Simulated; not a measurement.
# MgH6: one candidate of a structure search, part 3 of 4

Where does this trial cell of MgH6 go when cell and atoms are let free?

DFT PBE, scalar-relativistic, plane waves, PAW. The steps go on from the part before.

## (4) Relaxation on the finer mesh

The end of the coarse run is made exact in the group found at a tolerance of 0.06 Å and reduced to its primitive cell.

Input file input.yaml:

```yaml
crystal:
  lattice:
    - [4.2568122745, 0.0, 0.0]
    - [-2.1284061372, 3.6865075688, 0.0]
    - [0.0, 0.0, 3.770500821]
  atoms:
    - { symbol: Mg, position: [0.0, 0.0, 0.0] }
    - { symbol: H, position: [0.6666666667, 0.3333333333, 0.6016437203] }
    - { symbol: H, position: [0.6666666667, 0.3333333333, 0.3983562797] }
    - { symbol: H, position: [0.0, 0.0, 0.5] }
    - { symbol: H, position: [0.4347525895, 0.5652474105, 0.0] }
    - { symbol: H, position: [0.4347525895, 0.869505179, 0.0] }
    - { symbol: H, position: [0.130494821, 0.5652474105, 0.0] }
basis:
  ecutwfc: 420
kpoints:
  mp_grid: { grid: [12, 12, 10] }
hamiltonian:
  xc: pbe
scf:
  occupations: { method: gaussian, width: 0.1 }
output:
  forces: true
  stress: true
  eigenvalues: true
relax:
  adjacent_minimum: "off"
  f_tol: 0.01
  max_steps: 80
  cell: { stress_tol: 0.05 }
```

Command:

```sh
$ dft run input.yaml --threads 1 --pin off --max-ram 2560MiB --backend cpu --events-out ev --progress --plain --runs-dir out
```

The program printed:

```text
Warning: RAYON_NUM_THREADS=1 ignored (pool sized by the plan → 1); use --threads N
Engine: dft, x86_64-unknown-linux-gnu
Pseudopotentials: kind: paw
Pseudopotential: Mg, paw, valence charge 10, recommended cutoff 420 eV (normal), Mg.paw
Pseudopotential: H, paw, valence charge 1, recommended cutoff 420 eV (normal), H.paw
Functional definition: PBE
  parameter kappa = 0.804
  parameter beta = 0.06672455060314922
  exchange = pbe_x(kappa = kappa, mu = beta*pi^2/3)
  correlation = pbe_c(beta = beta)
Crystal: 7 atoms, lattice volume = 59.170 Å³
Basis set: ecut = 420 eV, 1159 PW (Γ), exchange–correlation on 60×60×54 points (8 copies of the dense FFT grid, shifted against one another)
Bands: 15, of which v1, the nominal top of the filled ones, is band 8 counted from 1 (7 counted from 0)
Symmetry: 12 space group operations
Space group: P-6m2 (ITA 187), of the structure as read, at distance tolerance 3.9e-5 Å
k-points: 114 of 1440 (time reversal used)
Non-local potential: Mg, projectors of the file, l = 0: 3, l = 1: 2, l = 2: 1
Non-local potential: H, projectors of the file, l = 0: 2, l = 1: 1
PAW form: soft (Blöchl's): semilocal exchange-correlation on the pseudo side does not see the compensation charge
PAW one-centre angular grid: Mg, 110 points (default); XC on 64 Gauss nodes
PAW one-centre angular grid: H, 110 points (default); XC on 64 Gauss nodes
Initial density: superposition of atomic densities (neutral atoms: chi_scale 0, normalization atom), corrected by the library's trained network
Initial wavefunctions: pseudopotential atomic-orbital guess
Functional: x = pbe(κ = 0.804, μ = 0.2195149727645171), c = pbe(β = 0.06672455060314922)
SCF iter   1: F=—  HF=-2014.901869 eV  |F-HF|=—  |Δ(HF+E_count)|=         —  Δρ=7.43e-3  dr2=2.67e-2  ethr=1.77e-3  ⟨swp⟩=5.3  Hψ=9402  notcnv=0  defer=154
preconditioner: auto → LDOS  [metal: Δε(μ)=0.031 eV  Ē_g=11.047 eV  σ=0.100 eV  W_gap=0.17  n_scr=8 (ndim 8)  ℏωp=13.7 eV  f_vac=0.041  D(μ)=2.13/eV (n_scr^D=20)  β→1.0]
SCF iter   2: F=—  HF=-2014.903988 eV  |F-HF|=—  |Δ(HF+E_count)|=   2.12e-3  Δρ=2.74e-3  dr2=3.57e-3  ethr=1.67e-4  ⟨swp⟩=3.0  Hψ=3940  notcnv=0  defer=222
SCF iter   3: F=—  HF=-2014.905221 eV  |F-HF|=—  |Δ(HF+E_count)|=   1.23e-3  Δρ=1.37e-3  dr2=1.02e-3  ethr=2.23e-5  ⟨swp⟩=2.8  Hψ=2590  notcnv=0  defer=222
SCF iter   4: F=—  HF=-2014.904995 eV  |F-HF|=—  |Δ(HF+E_count)|=   2.26e-4  Δρ=6.29e-4  dr2=2.47e-4  ethr=6.37e-6  ⟨swp⟩=2.2  Hψ=2176  notcnv=0  defer=222
SCF iter   5: F=—  HF=-2014.904996 eV  |F-HF|=—  |Δ(HF+E_count)|=   1.48e-6  Δρ=1.20e-4  dr2=1.10e-5  ethr=1.54e-6  ⟨swp⟩=2.4  Hψ=2128  notcnv=0  defer=222
SCF iter   6: F=—  HF=-2014.905031 eV  |F-HF|=—  |Δ(HF+E_count)|=   3.51e-5  Δρ=1.60e-5  dr2=1.65e-7  ethr=6.88e-8  ⟨swp⟩=2.0  Hψ=2065  notcnv=0  defer=222
SCF iter   7: F=-2014.905031 eV  HF=-2014.905031 eV  |F-HF|=6.91e-10  |Δ(HF+E_count)|=   4.53e-8  Δρ=3.08e-6  dr2=4.17e-9  ethr=6.25e-10  ⟨swp⟩=9.0  Hψ=8344  notcnv=0
SCF 1 converged in 7 iterations: F = -2014.905031 eV  dr2 = 4.17e-9
relax step   1: F+E_penalty+E_count = -2014.90503139 eV  Δ(F+E_penalty+E_count) = +0.000e0 eV  max|allowed force component| = 1.047e-1 eV/Å  Δτ_max = 0.0000 Å  P = +0.242 GPa  Ω = 59.170 Å³  (7 SCF iters, dr2 threshold 1.00e-7 eV, accepted)
Crystal: 7 atoms, lattice volume = 59.759 Å³
Basis set: ecut = 420 eV, 1183 PW (Γ), exchange–correlation on 60×60×54 points (8 copies of the dense FFT grid, shifted against one another)
Initial density: handed on by an earlier stage of this run
Initial wavefunctions: those handed on with the density
iter 1 solved again at ethr=2.57e-6 eV; its pass at ethr=3.10e-3 eV (dr2=4.11e-4 eV) is discarded
SCF iter   1: F=—  HF=-2014.905679 eV  |F-HF|=—  |Δ(HF+E_count)|=         —  Δρ=8.40e-4  dr2=3.81e-4  ethr=2.57e-6  ⟨swp⟩=2.0  Hψ=10546  notcnv=0
preconditioner: auto → LDOS  [metal: Δε(μ)=0.019 eV  Ē_g=11.035 eV  σ=0.100 eV  W_gap=0.11  n_scr=8 (ndim 8)  ℏωp=13.6 eV  f_vac=0.034  D(μ)=2.08/eV (n_scr^D=20)  β→1.0]
SCF iter   2: F=—  HF=-2014.905652 eV  |F-HF|=—  |Δ(HF+E_count)|=   2.72e-5  Δρ=1.58e-4  dr2=1.40e-5  ethr=2.38e-6  ⟨swp⟩=1.9  Hψ=1817  notcnv=0
SCF iter   3: F=—  HF=-2014.905654 eV  |F-HF|=—  |Δ(HF+E_count)|=   2.03e-6  Δρ=6.67e-5  dr2=2.81e-6  ethr=4.28e-9  ⟨swp⟩=7.0  Hψ=9108  notcnv=0
SCF iter   4: F=-2014.905653 eV  HF=-2014.905654 eV  |F-HF|=3.15e-7  |Δ(HF+E_count)|=   1.64e-7  Δρ=2.90e-5  dr2=4.96e-7  ethr=4.28e-9  ⟨swp⟩=5.0  Hψ=6962  notcnv=0
SCF 2 converged in 4 iterations: F = -2014.905653 eV  dr2 = 4.96e-7
relax step   2: F+E_penalty+E_count = -2014.90565347 eV  Δ(F+E_penalty+E_count) = -6.221e-4 eV  max|allowed force component| = 4.035e-2 eV/Å  Δτ_max = 0.0040 Å  P = +0.010 GPa  Ω = 59.759 Å³  energy of the carried Pulay correction = -7.216e-4 eV  (4 SCF iters, dr2 threshold 6.84e-7 eV, accepted)
Crystal: 7 atoms, lattice volume = 59.825 Å³
Basis set: ecut = 420 eV, 1195 PW (Γ), exchange–correlation on 60×60×54 points (8 copies of the dense FFT grid, shifted against one another)
iter 1 solved again at ethr=5.78e-7 eV; its pass at ethr=3.10e-3 eV (dr2=9.25e-5 eV) is discarded
SCF iter   1: F=—  HF=-2014.905713 eV  |F-HF|=—  |Δ(HF+E_count)|=         —  Δρ=4.64e-4  dr2=9.44e-5  ethr=5.78e-7  ⟨swp⟩=2.1  Hψ=10346  notcnv=0
preconditioner: auto → LDOS  [metal: Δε(μ)=0.006 eV  Ē_g=11.040 eV  σ=0.100 eV  W_gap=0.03  n_scr=8 (ndim 8)  ℏωp=13.6 eV  f_vac=0.033  D(μ)=2.03/eV (n_scr^D=20)  β→1.0]
SCF iter   2: F=—  HF=-2014.905729 eV  |F-HF|=—  |Δ(HF+E_count)|=   1.60e-5  Δρ=7.29e-5  dr2=4.44e-6  ethr=5.78e-7  ⟨swp⟩=2.0  Hψ=1866  notcnv=0
SCF iter   3: F=—  HF=-2014.905729 eV  |F-HF|=—  |Δ(HF+E_count)|=   4.19e-7  Δρ=3.16e-5  dr2=7.50e-7  ethr=2.77e-8  ⟨swp⟩=2.5  Hψ=2490  notcnv=0
SCF iter   4: F=—  HF=-2014.905728 eV  |F-HF|=—  |Δ(HF+E_count)|=   8.97e-8  Δρ=1.71e-5  dr2=1.26e-7  ethr=4.69e-9  ⟨swp⟩=2.4  Hψ=2637  notcnv=0
SCF iter   5: F=-2014.905728 eV  HF=-2014.905728 eV  |F-HF|=4.66e-9  |Δ(HF+E_count)|=   3.70e-8  Δρ=6.49e-6  dr2=2.40e-8  ethr=6.36e-10  ⟨swp⟩=4.4  Hψ=5164  notcnv=0
SCF 3 converged in 5 iterations: F = -2014.905728 eV  dr2 = 2.40e-8
relax step   3: F+E_penalty+E_count = -2014.90572843 eV  Δ(F+E_penalty+E_count) = -7.495e-5 eV  max|allowed force component| = 1.161e-2 eV/Å  Δτ_max = 0.0024 Å  P = +0.043 GPa  Ω = 59.825 Å³  energy of the carried Pulay correction = -8.021e-4 eV  (5 SCF iters, dr2 threshold 1.02e-7 eV, accepted)
Crystal: 7 atoms, lattice volume = 59.867 Å³
iter 1 solved again at ethr=1.66e-7 eV; its pass at ethr=3.10e-3 eV (dr2=2.65e-5 eV) is discarded
SCF iter   1: F=—  HF=-2014.905693 eV  |F-HF|=—  |Δ(HF+E_count)|=         —  Δρ=2.37e-4  dr2=2.80e-5  ethr=1.66e-7  ⟨swp⟩=2.4  Hψ=9666  notcnv=0
preconditioner: auto → LDOS  [metal: Δε(μ)=0.006 eV  Ē_g=11.027 eV  σ=0.100 eV  W_gap=0.03  n_scr=8 (ndim 8)  ℏωp=13.6 eV  f_vac=0.033  D(μ)=2.04/eV (n_scr^D=20)  β→1.0]
SCF iter   2: F=—  HF=-2014.905723 eV  |F-HF|=—  |Δ(HF+E_count)|=   2.95e-5  Δρ=4.54e-5  dr2=9.23e-7  ethr=1.66e-7  ⟨swp⟩=2.0  Hψ=2018  notcnv=0
SCF iter   3: F=—  HF=-2014.905722 eV  |F-HF|=—  |Δ(HF+E_count)|=   9.39e-8  Δρ=1.44e-5  dr2=1.32e-7  ethr=5.77e-9  ⟨swp⟩=2.4  Hψ=2446  notcnv=0
SCF iter   4: F=—  HF=-2014.905722 eV  |F-HF|=—  |Δ(HF+E_count)|=  5.72e-10  Δρ=7.93e-6  dr2=2.81e-8  ethr=8.27e-10  ⟨swp⟩=2.4  Hψ=2665  notcnv=0
SCF iter   5: F=-2014.905722 eV  HF=-2014.905722 eV  |F-HF|=6.36e-10  |Δ(HF+E_count)|=   7.59e-9  Δρ=3.44e-6  dr2=6.45e-9  ethr=5.27e-11  ⟨swp⟩=4.0  Hψ=4629  notcnv=0
SCF 4 converged in 5 iterations: F = -2014.905722 eV  dr2 = 6.45e-9
relax step   4: F+E_penalty+E_count = -2014.90572248 eV  Δ(F+E_penalty+E_count) = +5.943e-6 eV  max|allowed force component| = 5.311e-3 eV/Å  Δτ_max = 0.0035 Å  P = -0.031 GPa  Ω = 59.867 Å³  energy of the carried Pulay correction = -8.522e-4 eV  (5 SCF iters, dr2 threshold 8.42e-9 eV, accepted)
Initial wavefunctions: pseudopotential atomic-orbital guess (no wavefunctions were taken with the density)
iter 1 solved again at ethr=9.87e-8 eV; its pass at ethr=3.10e-3 eV (dr2=1.58e-5 eV) is discarded
SCF iter   1: F=—  HF=-2014.906165 eV  |F-HF|=—  |Δ(HF+E_count)|=         —  Δρ=1.58e-4  dr2=4.59e-7  ethr=9.87e-8  ⟨swp⟩=3.3  Hψ=14417  notcnv=0
preconditioner: auto → LDOS  [metal: Δε(μ)=0.005 eV  Ē_g=11.027 eV  σ=0.100 eV  W_gap=0.03  n_scr=8 (ndim 8)  ℏωp=13.6 eV  f_vac=0.033  D(μ)=2.04/eV (n_scr^D=20)  β→1.0]
SCF iter   2: F=—  HF=-2014.906646 eV  |F-HF|=—  |Δ(HF+E_count)|=   4.81e-4  Δρ=4.83e-6  dr2=1.24e-8  ethr=2.87e-9  ⟨swp⟩=2.0  Hψ=2597  notcnv=0
SCF iter   3: F=—  HF=-2014.906646 eV  |F-HF|=—  |Δ(HF+E_count)|=   8.29e-9  Δρ=2.04e-6  dr2=2.47e-9  ethr=7.78e-11  ⟨swp⟩=2.8  Hψ=2539  notcnv=0
SCF iter   4: F=—  HF=-2014.906646 eV  |F-HF|=—  |Δ(HF+E_count)|=  3.28e-10  Δρ=1.09e-6  dr2=6.83e-10  ethr=1.54e-11  ⟨swp⟩=2.4  Hψ=2443  notcnv=0
SCF iter   5: F=-2014.906646 eV  HF=-2014.906646 eV  |F-HF|=2.64e-11  |Δ(HF+E_count)|=  1.20e-10  Δρ=3.81e-7  dr2=6.74e-11  ethr=1.00e-12  ⟨swp⟩=3.1  Hψ=6256  notcnv=0
SCF 5 converged in 5 iterations: F = -2014.906646 eV  dr2 = 6.74e-11
relax step   5: F+E_penalty+E_count = -2014.90664558 eV  Δ(F+E_penalty+E_count) = -9.231e-4 eV  max|allowed force component| = 5.691e-3 eV/Å  Δτ_max = 0.0000 Å  P = -0.020 GPa  Ω = 59.867 Å³  stress off target by 3.53e-2 GPa  SCF on the basis re-selected at this cell (its energy is not comparable with the rows above)  (5 SCF iters)
basis re-selected at this cell: Δ(F+E_penalty+E_count) = -9.231e-4 eV, ΔP = +0.011 GPa vs the last step (what re-selecting the basis moved, of the pressure what is left beyond the Pulay correction that the steps carried, after the strain that the cell walked since its last selection, with what the two solves' SCF thresholds leave and, on support functions, any second-order correction that the steps lacked; it is no measure of the basis error at this ecutwfc). This SCF's stress stands 3.53e-2 GPa from its target on what of the cell is left free (relax.cell.stress_tol is 5.00e-2 GPa) and its largest allowed force component is 5.69e-3 eV/Å (relax.f_tol is 1.00e-2 eV/Å): within both
SCF converged after 5 iterations
Free energy (F): -2014.906646 eV
Harris-Foulkes:  -2014.906646 eV  (|F-HF|=2.64e-11)
Internal energy: -2014.896440 eV  (E = F + TS)
E sigma→0 (E₀):  -2014.901543 eV
Entropy (-TS):   -0.010206 eV (-1.458 meV/atom)
Fermi energy:    1.093349 eV
--- Per-component energies (eV) ---
  E_band       = -422.206371
  E_kinetic    = 152.940709
  E_local      = -1936.571459  (includes V_loc(G=0)·N_el)
  E_nonlocal   = 104.050121
  E_hartree    = 696.292972
  E_xc         = -80.182441
  E_vxc        = -103.505273  (∫ρ·V_xc dr)
  E_paw        = -295.291533  (= ΣΔE_a)
  E_vpaw       = -31.699858  (= ΣTr[D̂ρ^β])
  E_aug_tail   = -0.006430  (compensation charges beyond the density's cutoff)
  E_ewald      = -656.128378
  E_smearing   = -0.010206  (= −TS)
  E_closure    = -0.000000  (closes the sum)
  Σ components = -2014.906646   (vs F -2014.906646, Δ=0.00e0)
--- Forces (eV/Å), atoms counted from 1 ---
  atom   1  Mg    -0.00000000     0.00000000     0.00000000
  atom   2  H      0.00000000     0.00000000     0.00569062
  atom   3  H      0.00000000     0.00000000    -0.00569062
  atom   4  H     -0.00000000     0.00000000     0.00000000
  atom   5  H     -0.00231905     0.00133891     0.00000000
  atom   6  H     -0.00000000    -0.00267781     0.00000000
  atom   7  H      0.00231905     0.00133891     0.00000000
  max |Σ_I F_I| component: 1.08e-16 eV/Å
--- Stress (GPa, compression-positive) ---
       -0.035286      -0.000000       0.000000
       -0.000000      -0.035286       0.000000
        0.000000       0.000000       0.009404
  P = ⅓ Tr σ = -0.0204 GPa (-0.204 kbar)
--- Band table (eV; the first three rows and the last of 114) ---
  k-point 0: bands = ["-74.2764", "-41.0595", "-41.0595", "-40.9727", "-8.4282", "-4.2016", "-0.7006", "1.8008", "1.8008", "5.3185", "6.2600", "6.2600", "7.5674", "12.5683", "12.8913"]
  k-point 1: bands = ["-74.2764", "-41.0595", "-41.0595", "-40.9730", "-8.3650", "-4.2870", "-0.6875", "1.8294", "1.8294", "4.9222", "6.3474", "6.3474", "8.1820", "12.0203", "12.2926"]
  k-point 2: bands = ["-74.2764", "-41.0594", "-41.0594", "-40.9737", "-8.1848", "-4.5328", "-0.6498", "1.9058", "1.9058", "4.3593", "6.6056", "6.6056", "9.0263", "11.1272", "11.8177"]
  k-point 113: bands = ["-74.2763", "-41.0601", "-41.0599", "-40.9758", "-6.6884", "-4.7014", "-1.5988", "-0.9573", "-0.1700", "4.4692", "7.3125", "8.6840", "9.9611", "10.0207", "11.6840"]
--- Relaxed structure (4 steps of the walk, 4 accepted, 1 SCFs on fresh bases) ---
  F+E_penalty+E_count = -2014.90664558 eV   max|allowed force component| = 5.691e-3 eV/Å   (the final SCF, on the basis selected at the relaxed cell)
  cell:  # Å, volume = 59.8667 Å³
    - [4.26028842603811, -2.889117996440283e-11, 0.0]
    - [-2.1301442129940344, 3.6895180044122697, 0.0]
    - [0.0, 0.0, 3.808697816150961]
  atoms:
    - { symbol: Mg, position: [-3.096637903381688e-17, -1.0560948324547154e-17, 1.0269592289845196e-21] }
    - { symbol: H, position: [0.6666666666666665, 0.33333333333333326, 0.5999138346935299] }
    - { symbol: H, position: [0.6666666666666665, 0.33333333333333326, 0.4000861653064703] }
    - { symbol: H, position: [-3.096637903381688e-17, -1.056094832454715e-17, 0.5] }
    - { symbol: H, position: [0.43477263976672587, 0.5652273602332742, 1.0269592289845196e-21] }
    - { symbol: H, position: [0.4347726397667258, 0.8695452795334517, 1.0269592289845196e-21] }
    - { symbol: H, position: [0.13045472046654827, 0.5652273602332741, 1.0269592289845196e-21] }
```

Wall time 78 s (1 thread of AMD EPYC (Zen 3), shared host); peak memory 0.44 GiB.

Relaxation path:

```
step  energy from step 1 (eV/cell)  largest force component (eV/Å)  pressure (GPa)  volume (Å³)
   1                        0.0000                          0.1047            0.24        59.17
   2                       -0.0006                          0.0403            0.01        59.76
   3                       -0.0007                          0.0116            0.04        59.83
   4                       -0.0007                          0.0053           -0.03        59.87
   5                       -0.0016                          0.0057           -0.02        59.87
```

Step 1 is the start. Step 5 repeats the geometry before it on a plane-wave basis chosen anew for that cell, so its energy need not be comparable with the rows above.

|  | before | after | change |
| --- | --- | --- | --- |
| a (Å) | 4.257 | 4.260 | +0.1 % |
| b (Å) | 4.257 | 4.260 | +0.1 % |
| c (Å) | 3.771 | 3.809 | +1.0 % |
| volume (Å³/atom) | 8.45 | 8.55 | +1.2 % |
| shortest distance (Å) | 0.766 | 0.761 | -0.7 % |
| space group (0.01 Å) | P-6m2 | P-6m2 | same |

The run keeps the 12 symmetry operations of the start, so it could not have lowered the symmetry.

(Part 3 of 4 ends here.)
